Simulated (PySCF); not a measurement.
# C₂H₆OSi₂: core binding energies at several levels of theory, part 2 of 3

PySCF 2.14.0. Atoms count from 0. The steps go on from the part before.

## Step 6: X-ray photoelectron lines: PBE, X2C

What the job is given:

```
{"job": {"kind": "xps", "xc": "PBE"}, "charge": 0, "multiplicity": 1}
C     -1.328378     1.119779     0.143466
C     -0.057795     1.395201    -0.217951
Si     0.966656    -0.144654    -0.560029
O     -0.195473    -1.313391    -0.251847
Si    -1.699749    -0.723574     0.196941
H     -2.039536     1.923046     0.375409
H      0.299385     2.430563    -0.289825
H      1.452536    -0.229180    -1.968529
H      2.133840    -0.293493     0.357907
H     -2.750635    -1.143369    -0.775873
H     -2.083790    -1.210166     1.554366
```

With the program's defaults for keys left out, this is: delta-SCF UKS PBE, pcX-2 on the ionised atom, pcseg-1 elsewhere, spin-free X2C.

Output:

```text
ground state, core basis on atom 0 (C), 139 functions
  cycle   1  E = -734.59829300  |g| = 8.36e-01
  cycle   2  E = -733.94526019  |g| = 1.93e+00
  cycle   3  E = -734.73092645  |g| = 2.26e-01
  cycle   4  E = -734.74108924  |g| = 1.07e-01
  cycle   5  E = -734.74413359  |g| = 1.84e-02
  cycle   6  E = -734.74424872  |g| = 4.18e-03
  cycle   7  E = -734.74425556  |g| = 1.44e-03
  cycle   8  E = -734.74425699  |g| = 9.62e-04
  cycle   9  E = -734.74425693  |g| = 5.65e-05
  E(ground) = -734.74412807 Eh
hole in C 1s of atom 0
  cycle   1  E = -723.52236975  |g| = 1.53e+00
  cycle   2  E = -721.17600540  |g| = 2.46e+00
  cycle   3  E = -723.82494190  |g| = 7.12e-01
  cycle   4  E = -723.92823696  |g| = 6.38e-01
  cycle   5  E = -724.08739940  |g| = 1.79e-01
  cycle   6  E = -724.10502115  |g| = 2.24e-02
  cycle   7  E = -724.10533727  |g| = 7.07e-03
  cycle   8  E = -724.10537407  |g| = 1.31e-03
  cycle   9  E = -724.10537564  |g| = 1.19e-03
  cycle  10  E = -724.10537586  |g| = 7.93e-04
  cycle  11  E = -724.10537672  |g| = 1.22e-04
  E(ion) = -724.10509807 Eh   <S^2> = 0.7740   hole on atom = 1.000   binding energy = 289.503 eV
ground state, core basis on atom 2 (Si), 150 functions
  cycle   1  E = -734.81536235  |g| = 2.70e-01
  cycle   2  E = -734.81464364  |g| = 7.55e-02
  cycle   3  E = -734.81082968  |g| = 1.34e-01
  cycle   4  E = -734.81561218  |g| = 3.17e-02
  cycle   5  E = -734.81585271  |g| = 4.34e-03
  cycle   6  E = -734.81585699  |g| = 1.47e-03
  cycle   7  E = -734.81585828  |g| = 3.85e-04
  E(ground) = -734.81629812 Eh
hole in Si 1s of atom 2
  cycle   1  E = -665.97251526  |g| = 4.42e+00
  cycle   2  E = -663.97692388  |g| = 2.79e+00
  cycle   3  E = -658.45001918  |g| = 2.87e+00
  cycle   4  E = -666.85284239  |g| = 5.93e-01
  cycle   5  E = -666.82627361  |g| = 6.33e-01
  cycle   6  E = -667.03795331  |g| = 1.66e-01
  cycle   7  E = -667.05466404  |g| = 2.27e-02
  cycle   8  E = -667.05482915  |g| = 1.56e-02
  cycle   9  E = -667.05494520  |g| = 7.15e-03
  cycle  10  E = -667.05496463  |g| = 1.70e-03
  cycle  11  E = -667.05496607  |g| = 5.29e-04
  cycle  12  E = -667.05496593  |g| = 4.77e-05
  E(ion) = -667.05531686 Eh   <S^2> = 0.7514   hole on atom = 1.000   binding energy = 1843.870 eV
hole in Si 2p of atom 2
  cycle   1  E = -730.56027685  |g| = 1.23e+00
  cycle   2  E = -730.12000308  |g| = 1.39e+00
  cycle   3  E = -730.73128843  |g| = 5.21e-01
  cycle   4  E = -730.84438226  |g| = 2.86e-01
  cycle   5  E = -730.88319843  |g| = 9.24e-02
  cycle   6  E = -730.88710259  |g| = 3.79e-02
  cycle   7  E = -730.88789888  |g| = 5.94e-03
  cycle   8  E = -730.88790536  |g| = 3.85e-03
  cycle   9  E = -730.88791341  |g| = 4.94e-04
  E(ion) = -730.88831546 Eh   <S^2> = 0.7515   hole on atom = 1.002   binding energy = 106.886 eV
  2p3/2 = 106.623 eV   2p1/2 = 107.250 eV
ground state, core basis on atom 3 (O), 139 functions
  cycle   1  E = -734.77440978  |g| = 1.18e-01
  cycle   2  E = -734.77325939  |g| = 9.02e-02
  cycle   3  E = -734.77326469  |g| = 9.32e-02
  cycle   4  E = -734.77478273  |g| = 8.67e-03
  cycle   5  E = -734.77480578  |g| = 1.74e-03
  cycle   6  E = -734.77480880  |g| = 9.74e-04
  cycle   7  E = -734.77480894  |g| = 1.69e-04
  E(ground) = -734.77507940 Eh
hole in O 1s of atom 3
  cycle   1  E = -714.21401259  |g| = 2.26e+00
  cycle   2  E = -713.42749301  |g| = 2.46e+00
  cycle   3  E = -714.98445517  |g| = 4.26e-01
  cycle   4  E = -715.03156037  |g| = 1.77e-01
  cycle   5  E = -715.04652717  |g| = 6.83e-02
  cycle   6  E = -715.04917520  |g| = 9.57e-03
  cycle   7  E = -715.04923082  |g| = 2.90e-03
  cycle   8  E = -715.04923256  |g| = 1.30e-03
  cycle   9  E = -715.04923337  |g| = 3.11e-04
  E(ion) = -715.04992711 Eh   <S^2> = 0.7565   hole on atom = 1.000   binding energy = 536.749 eV
```

Wall time 13 s (1 thread of Arm Neoverse V2, shared host); peak memory 0.55 GiB.

The holes in one table. −ε is the ground-state orbital energy:

```
       hole  stands for                                        environment  ΔSCF (eV; 2p as the shell's mean)  −ε (eV)   ⟨S²⟩
  C1s on C0      C0, C1                                          alkene CH                             289.50    269.5  0.774
Si1s on Si2    Si2, Si4  silicon bonded to C, O, 2 H, in a 5-membered ring                            1843.87   1784.0  0.751
Si2p on Si2    Si2, Si4  silicon bonded to C, O, 2 H, in a 5-membered ring                             106.83     94.5  0.752
  O1s on O3          O3        oxygen bonded to 2 Si, in a 5-membered ring                             536.75    510.5  0.757
```

Each hole run stands for the others of its class of like atoms.

With the spin-orbit splitting: Si2 2p3/2 106.62, 2p1/2 107.25 eV. The table gives each 2p level as the mean over the whole 2p shell (two parts 2p3/2, one part 2p1/2), which differs a little from the single hole in the log.

## Step 7: Core holes by ΔSCF: HF, X2C

Settings changed since step 6:

```diff
@@ -1,2 +1,2 @@
-{"job": {"kind": "xps", "xc": "PBE"}, "charge": 0, "multiplicity": 1}
+{"job": {"kind": "xps", "xc": "HF"}, "charge": 0, "multiplicity": 1}
 C     -1.328378     1.119779     0.143466
```

Method: delta-SCF UKS HF, pcX-2 on the ionised atom, pcseg-1 elsewhere, spin-free X2C.

Output:

```text
ground state, core basis on atom 0 (C), 139 functions
  cycle   1  E = -733.04337887  |g| = 5.78e-01
  cycle   2  E = -733.11432128  |g| = 3.55e-01
  cycle   3  E = -733.13921953  |g| = 7.26e-02
  cycle   4  E = -733.14099002  |g| = 8.48e-03
  cycle   5  E = -733.14102630  |g| = 2.08e-03
  cycle   6  E = -733.14102873  |g| = 6.23e-04
  cycle   7  E = -733.14102898  |g| = 2.16e-04
  E(ground) = -733.14102898 Eh
hole in C 1s of atom 0
  cycle   1  E = -721.89610457  |g| = 1.50e+00
  cycle   2  E = -722.18441876  |g| = 9.22e-01
  cycle   3  E = -722.47157205  |g| = 1.36e-01
  cycle   4  E = -722.48069367  |g| = 3.96e-02
  cycle   5  E = -722.48202233  |g| = 2.21e-02
  cycle   6  E = -722.48339246  |g| = 1.59e-02
  cycle   7  E = -722.48438575  |g| = 1.29e-02
  cycle   8  E = -722.48525636  |g| = 1.04e-02
  cycle   9  E = -722.48624356  |g| = 5.00e-03
  cycle  10  E = -722.48646867  |g| = 1.27e-03
  cycle  11  E = -722.48647280  |g| = 4.36e-04
  E(ion) = -722.48647280 Eh   <S^2> = 0.9648   hole on atom = 1.000   binding energy = 289.925 eV
ground state, core basis on atom 2 (Si), 150 functions
  cycle   1  E = -733.21376473  |g| = 7.79e-02
  cycle   2  E = -733.21413876  |g| = 1.13e-02
  cycle   3  E = -733.21416477  |g| = 5.15e-03
  cycle   4  E = -733.21417160  |g| = 1.12e-03
  cycle   5  E = -733.21417217  |g| = 3.95e-04
  E(ground) = -733.21417217 Eh
hole in Si 1s of atom 2
  cycle   1  E = -664.24847302  |g| = 4.32e+00
  cycle   2  E = -665.18328014  |g| = 1.01e+00
  cycle   3  E = -665.28656991  |g| = 1.17e-01
  cycle   4  E = -665.29075213  |g| = 4.92e-02
  cycle   5  E = -665.29176645  |g| = 9.08e-03
  cycle   6  E = -665.29183794  |g| = 3.83e-03
  cycle   7  E = -665.29186169  |g| = 1.87e-03
  cycle   8  E = -665.29186878  |g| = 9.83e-04
  cycle   9  E = -665.29187123  |g| = 5.99e-04
  cycle  10  E = -665.29187271  |g| = 4.71e-04
  E(ion) = -665.29187271 Eh   <S^2> = 0.7544   hole on atom = 1.000   binding energy = 1848.260 eV
hole in Si 2p of atom 2
  cycle   1  E = -728.96332507  |g| = 1.21e+00
  cycle   2  E = -729.24192972  |g| = 4.07e-01
  cycle   3  E = -729.27682171  |g| = 5.35e-02
  cycle   4  E = -729.27802502  |g| = 2.64e-02
  cycle   5  E = -729.27839828  |g| = 7.39e-03
  cycle   6  E = -729.27847165  |g| = 3.93e-03
  cycle   7  E = -729.27849997  |g| = 1.83e-03
  cycle   8  E = -729.27850588  |g| = 8.88e-04
  cycle   9  E = -729.27850748  |g| = 4.59e-04
  E(ion) = -729.27850748 Eh   <S^2> = 0.7572   hole on atom = 1.002   binding energy = 107.095 eV
  2p3/2 = 106.884 eV   2p1/2 = 107.479 eV
ground state, core basis on atom 3 (O), 139 functions
  cycle   1  E = -733.17610381  |g| = 4.07e-02
  cycle   2  E = -733.17628369  |g| = 1.08e-02
  cycle   3  E = -733.17630088  |g| = 5.98e-03
  cycle   4  E = -733.17630685  |g| = 6.17e-04
  cycle   5  E = -733.17630705  |g| = 2.18e-04
  E(ground) = -733.17630705 Eh
hole in O 1s of atom 3
  cycle   1  E = -712.61567144  |g| = 2.21e+00
  cycle   2  E = -713.14561374  |g| = 1.18e+00
  cycle   3  E = -713.43903960  |g| = 9.94e-02
  cycle   4  E = -713.44176973  |g| = 1.97e-02
  cycle   5  E = -713.44209065  |g| = 9.92e-03
  cycle   6  E = -713.44219088  |g| = 3.30e-03
  cycle   7  E = -713.44220293  |g| = 7.73e-04
  cycle   8  E = -713.44220351  |g| = 2.15e-04
  E(ion) = -713.44220351 Eh   <S^2> = 0.7681   hole on atom = 1.000   binding energy = 536.992 eV
```

Wall time 14 s (1 thread of Arm Neoverse V2, shared host); peak memory 0.55 GiB.

The holes in one table. −ε is the ground-state orbital energy:

```
       hole  stands for                                        environment  ΔSCF (eV; 2p as the shell's mean)  −ε (eV)   ⟨S²⟩
  C1s on C0      C0, C1                                          alkene CH                  289.93 (doubtful)    306.0  0.965
Si1s on Si2    Si2, Si4  silicon bonded to C, O, 2 H, in a 5-membered ring                            1848.26   1876.6  0.754
Si2p on Si2    Si2, Si4  silicon bonded to C, O, 2 H, in a 5-membered ring                             107.08    115.7  0.757
  O1s on O3          O3        oxygen bonded to 2 Si, in a 5-membered ring                             536.99    559.5  0.768
```

Each hole run stands for the others of its class of like atoms.

Doubtful: the ion did not converge, its hole moved, or its ⟨S²⟩ is well above 0.75.

With the spin-orbit splitting: Si2 2p3/2 106.88, 2p1/2 107.48 eV. The table gives each 2p level as the mean over the whole 2p shell (two parts 2p3/2, one part 2p1/2), which differs a little from the single hole in the log.

## Step 8: X-ray photoelectron lines: SCAN, X2C

Settings changed since step 7:

```diff
@@ -1,2 +1,2 @@
-{"job": {"kind": "xps", "xc": "HF"}, "charge": 0, "multiplicity": 1}
+{"job": {"kind": "xps", "basis": "pcX-1"}, "charge": 0, "multiplicity": 1}
 C     -1.328378     1.119779     0.143466
```

With the program's defaults for keys left out, this is: delta-SCF UKS SCAN, pcX-1 on the ionised atom, pcseg-1 elsewhere, spin-free X2C.

Output:

```text
ground state, core basis on atom 0 (C), 118 functions
  cycle   1  E = -735.01258203  |g| = 7.69e-01
  cycle   2  E = -734.65790471  |g| = 1.52e+00
  cycle   3  E = -735.12795864  |g| = 1.77e-01
  cycle   4  E = -735.13465401  |g| = 6.37e-02
  cycle   5  E = -735.13581431  |g| = 1.07e-02
  cycle   6  E = -735.13585216  |g| = 3.03e-03
  cycle   7  E = -735.13585025  |g| = 2.26e-03
  cycle   8  E = -735.13585323  |g| = 5.55e-04
  cycle   9  E = -735.13585009  |g| = 3.77e-05
  E(ground) = -735.20613722 Eh
hole in C 1s of atom 0
  cycle   1  E = -723.88136650  |g| = 1.51e+00
  cycle   2  E = -722.15270216  |g| = 2.17e+00
  cycle   3  E = -724.26936602  |g| = 5.91e-01
  cycle   4  E = -724.37644223  |g| = 4.57e-01
  cycle   5  E = -724.45650549  |g| = 1.55e-01
  cycle   6  E = -724.46826057  |g| = 1.74e-02
  cycle   7  E = -724.46841680  |g| = 1.05e-02
  cycle   8  E = -724.46848400  |g| = 5.89e-03
  cycle   9  E = -724.46852177  |g| = 2.63e-03
  cycle  10  E = -724.46853991  |g| = 1.14e-03
  cycle  11  E = -724.46854404  |g| = 4.42e-04
  E(ion) = -724.53788095 Eh   <S^2> = 0.7979   hole on atom = 1.000   binding energy = 290.298 eV
ground state, core basis on atom 2 (Si), 130 functions
  cycle   1  E = -735.23421156  |g| = 1.85e-01
  cycle   2  E = -735.23330415  |g| = 7.45e-02
  cycle   3  E = -735.23145023  |g| = 1.07e-01
  cycle   4  E = -735.23462116  |g| = 1.53e-02
  cycle   5  E = -735.23467201  |g| = 4.74e-03
  cycle   6  E = -735.23468019  |g| = 4.52e-04
  E(ground) = -735.26315084 Eh
hole in Si 1s of atom 2
  cycle   1  E = -666.28403522  |g| = 4.35e+00
  cycle   2  E = -666.35303139  |g| = 2.13e+00
  cycle   3  E = -666.85410655  |g| = 9.03e-01
  cycle   4  E = -667.19359937  |g| = 5.12e-01
  cycle   5  E = -667.31842904  |g| = 1.76e-01
  cycle   6  E = -667.33522544  |g| = 3.98e-02
  cycle   7  E = -667.33593938  |g| = 1.95e-02
  cycle   8  E = -667.33616832  |g| = 3.46e-03
  cycle   9  E = -667.33616969  |g| = 2.53e-03
  cycle  10  E = -667.33617300  |g| = 6.31e-04
  cycle  11  E = -667.33617385  |g| = 2.02e-04
  E(ion) = -667.37294877 Eh   <S^2> = 0.7521   hole on atom = 1.000   binding energy = 1847.386 eV
hole in Si 2p of atom 2
  cycle   1  E = -730.94124464  |g| = 1.23e+00
  cycle   2  E = -730.78152985  |g| = 1.12e+00
  cycle   3  E = -731.16222218  |g| = 4.12e-01
  cycle   4  E = -731.24031506  |g| = 1.92e-01
  cycle   5  E = -731.25799774  |g| = 5.50e-02
  cycle   6  E = -731.25952068  |g| = 2.18e-02
  cycle   7  E = -731.25978511  |g| = 4.99e-03
  cycle   8  E = -731.25978741  |g| = 4.08e-03
  cycle   9  E = -731.25979569  |g| = 5.42e-04
  cycle  10  E = -731.25979482  |g| = 1.59e-04
  E(ion) = -731.29918535 Eh   <S^2> = 0.7512   hole on atom = 1.003   binding energy = 107.865 eV
  2p3/2 = 107.601 eV   2p1/2 = 108.225 eV
ground state, core basis on atom 3 (O), 118 functions
  cycle   1  E = -735.13929338  |g| = 3.85e-02
  cycle   2  E = -735.13916575  |g| = 4.11e-02
  cycle   3  E = -735.13954050  |g| = 1.86e-02
  cycle   4  E = -735.13960889  |g| = 4.51e-03
  cycle   5  E = -735.13961063  |g| = 2.00e-03
  cycle   6  E = -735.13961293  |g| = 3.35e-04
  E(ground) = -735.20689320 Eh
hole in O 1s of atom 3
  cycle   1  E = -714.54664517  |g| = 2.22e+00
  cycle   2  E = -714.08870318  |g| = 2.17e+00
  cycle   3  E = -715.31855577  |g| = 3.98e-01
  cycle   4  E = -715.36234027  |g| = 1.14e-01
  cycle   5  E = -715.36830978  |g| = 4.79e-02
  cycle   6  E = -715.36966956  |g| = 7.86e-03
  cycle   7  E = -715.36969961  |g| = 3.99e-03
  cycle   8  E = -715.36970448  |g| = 2.41e-03
  cycle   9  E = -715.36970637  |g| = 6.43e-04
  cycle  10  E = -715.36970719  |g| = 1.08e-04
  E(ion) = -715.43828594 Eh   <S^2> = 0.7617   hole on atom = 1.000   binding energy = 537.931 eV
```

Wall time 17 s (1 thread of Arm Neoverse V2, shared host); peak memory 0.55 GiB.

Binding energies by hole, beside the orbital energy of the ground state; the difference holds orbital relaxation and, for a density functional, its self-interaction error:

| hole | stands for | environment | ΔSCF (eV; 2p as the shell's mean) | −ε (eV) | ⟨S²⟩ |
| --- | --- | --- | --- | --- | --- |
| C1s on C0 | C0, C1 | alkene CH | 290.30 | 273.9 | 0.798 |
| Si1s on Si2 | Si2, Si4 | silicon bonded to C, O, 2 H, in a 5-membered ring | 1847.39 | 1794.0 | 0.752 |
| Si2p on Si2 | Si2, Si4 | silicon bonded to C, O, 2 H, in a 5-membered ring | 107.81 | 96.8 | 0.751 |
| O1s on O3 | O3 | oxygen bonded to 2 Si, in a 5-membered ring | 537.93 | 516.3 | 0.762 |

Each hole run stands for the others of its class of like atoms.

With the spin-orbit splitting: Si2 2p3/2 107.60, 2p1/2 108.22 eV. The table gives each 2p level as the mean over the whole 2p shell (two parts 2p3/2, one part 2p1/2), which differs a little from the single hole in the log.

## Step 9: X-ray photoelectron lines: SCAN, X2C

Settings changed since step 8:

```diff
@@ -1,2 +1,2 @@
-{"job": {"kind": "xps", "basis": "pcX-1"}, "charge": 0, "multiplicity": 1}
+{"job": {"kind": "xps", "basis": "def2-TZVP"}, "charge": 0, "multiplicity": 1}
 C     -1.328378     1.119779     0.143466
```

Method: delta-SCF UKS SCAN, def2-TZVP on the ionised atom, pcseg-1 elsewhere, spin-free X2C.

Output:

```text
ground state, core basis on atom 0 (C), 125 functions
  cycle   1  E = -735.02976812  |g| = 7.77e-01
  cycle   2  E = -734.65853147  |g| = 1.55e+00
  cycle   3  E = -735.14836260  |g| = 1.82e-01
  cycle   4  E = -735.15522293  |g| = 6.73e-02
  cycle   5  E = -735.15652146  |g| = 1.17e-02
  cycle   6  E = -735.15656459  |g| = 2.90e-03
  cycle   7  E = -735.15656759  |g| = 1.78e-03
  cycle   8  E = -735.15656793  |g| = 7.92e-04
  cycle   9  E = -735.15656782  |g| = 4.82e-05
  E(ground) = -735.22711100 Eh
hole in C 1s of atom 0
  cycle   1  E = -723.90062252  |g| = 1.47e+00
  cycle   2  E = -722.14675599  |g| = 2.05e+00
  cycle   3  E = -724.22922147  |g| = 6.49e-01
  cycle   4  E = -724.38999619  |g| = 4.35e-01
  cycle   5  E = -724.45987615  |g| = 1.67e-01
  cycle   6  E = -724.47358940  |g| = 1.71e-02
  cycle   7  E = -724.47376677  |g| = 8.26e-03
  cycle   8  E = -724.47382497  |g| = 6.14e-03
  cycle   9  E = -724.47386248  |g| = 3.19e-03
  cycle  10  E = -724.47388507  |g| = 1.46e-03
  cycle  11  E = -724.47388964  |g| = 6.08e-04
  cycle  12  E = -724.47389226  |g| = 2.83e-04
  E(ion) = -724.54327355 Eh   <S^2> = 0.7981   hole on atom = 1.000   binding energy = 290.722 eV
ground state, core basis on atom 2 (Si), 127 functions
  cycle   1  E = -735.18743927  |g| = 5.45e-02
  cycle   2  E = -735.18744319  |g| = 4.74e-02
  cycle   3  E = -735.18779937  |g| = 1.40e-02
  cycle   4  E = -735.18783419  |g| = 3.79e-03
  cycle   5  E = -735.18783723  |g| = 6.94e-04
  cycle   6  E = -735.18783888  |g| = 4.86e-04
  E(ground) = -735.21720749 Eh
hole in Si 1s of atom 2
  cycle   1  E = -666.22059294  |g| = 2.95e+00
  cycle   2  E = -666.15059164  |g| = 1.79e+00
  cycle   3  E = -666.71178065  |g| = 8.41e-01
  cycle   4  E = -667.07065935  |g| = 3.92e-01
  cycle   5  E = -667.13918876  |g| = 1.56e-01
  cycle   6  E = -667.15285895  |g| = 3.44e-02
  cycle   7  E = -667.15353581  |g| = 9.95e-03
  cycle   8  E = -667.15358158  |g| = 3.95e-03
  cycle   9  E = -667.15358517  |g| = 3.05e-03
  cycle  10  E = -667.15359108  |g| = 6.98e-04
  cycle  11  E = -667.15359031  |g| = 1.89e-04
  E(ion) = -667.19091851 Eh   <S^2> = 0.7519   hole on atom = 1.000   binding energy = 1851.090 eV
hole in Si 2p of atom 2
  cycle   1  E = -730.89681250  |g| = 1.19e+00
  cycle   2  E = -730.68221522  |g| = 1.10e+00
  cycle   3  E = -731.08965432  |g| = 4.60e-01
  cycle   4  E = -731.19163967  |g| = 1.97e-01
  cycle   5  E = -731.21056906  |g| = 5.47e-02
  cycle   6  E = -731.21201202  |g| = 2.42e-02
  cycle   7  E = -731.21234961  |g| = 4.92e-03
  cycle   8  E = -731.21235038  |g| = 3.92e-03
  cycle   9  E = -731.21235950  |g| = 7.15e-04
  cycle  10  E = -731.21235934  |g| = 1.70e-04
  E(ion) = -731.25351760 Eh   <S^2> = 0.7512   hole on atom = 1.003   binding energy = 107.857 eV
  2p3/2 = 107.601 eV   2p1/2 = 108.215 eV
ground state, core basis on atom 3 (O), 125 functions
  cycle   1  E = -735.18484368  |g| = 7.16e-02
  cycle   2  E = -735.18204699  |g| = 1.42e-01
  cycle   3  E = -735.18577904  |g| = 9.69e-03
  cycle   4  E = -735.18579703  |g| = 2.22e-03
  cycle   5  E = -735.18579954  |g| = 1.18e-03
  cycle   6  E = -735.18580131  |g| = 4.88e-04
  E(ground) = -735.25393438 Eh
hole in O 1s of atom 3
  cycle   1  E = -714.58643483  |g| = 2.14e+00
  cycle   2  E = -714.17408900  |g| = 1.94e+00
  cycle   3  E = -715.31744254  |g| = 4.61e-01
  cycle   4  E = -715.38637828  |g| = 1.16e-01
  cycle   5  E = -715.39237471  |g| = 5.41e-02
  cycle   6  E = -715.39411786  |g| = 5.10e-03
  cycle   7  E = -715.39412840  |g| = 3.13e-03
  cycle   8  E = -715.39413349  |g| = 1.74e-03
  cycle   9  E = -715.39413567  |g| = 7.84e-04
  cycle  10  E = -715.39413645  |g| = 1.06e-04
  E(ion) = -715.46371706 Eh   <S^2> = 0.7613   hole on atom = 1.000   binding energy = 538.519 eV
```

It took 20 s on 1 thread of Arm Neoverse V2, shared host; peak memory 0.55 GiB.

Binding energies by hole, beside the orbital energy of the ground state; the difference holds orbital relaxation and, for a density functional, its self-interaction error:

```
       hole  stands for                                        environment  ΔSCF (eV; 2p as the shell's mean)  −ε (eV)   ⟨S²⟩
  C1s on C0      C0, C1                                          alkene CH                             290.72    273.9  0.798
Si1s on Si2    Si2, Si4  silicon bonded to C, O, 2 H, in a 5-membered ring                            1851.09   1794.9  0.752
Si2p on Si2    Si2, Si4  silicon bonded to C, O, 2 H, in a 5-membered ring                             107.81     96.8  0.751
  O1s on O3          O3        oxygen bonded to 2 Si, in a 5-membered ring                             538.52    516.5  0.761
```

Each hole run stands for the others of its class of like atoms.

With the spin-orbit splitting: Si2 2p3/2 107.60, 2p1/2 108.21 eV. The table gives each 2p level as the mean over the whole 2p shell (two parts 2p3/2, one part 2p1/2), which differs a little from the single hole in the log.

[end of part 2 of 3]
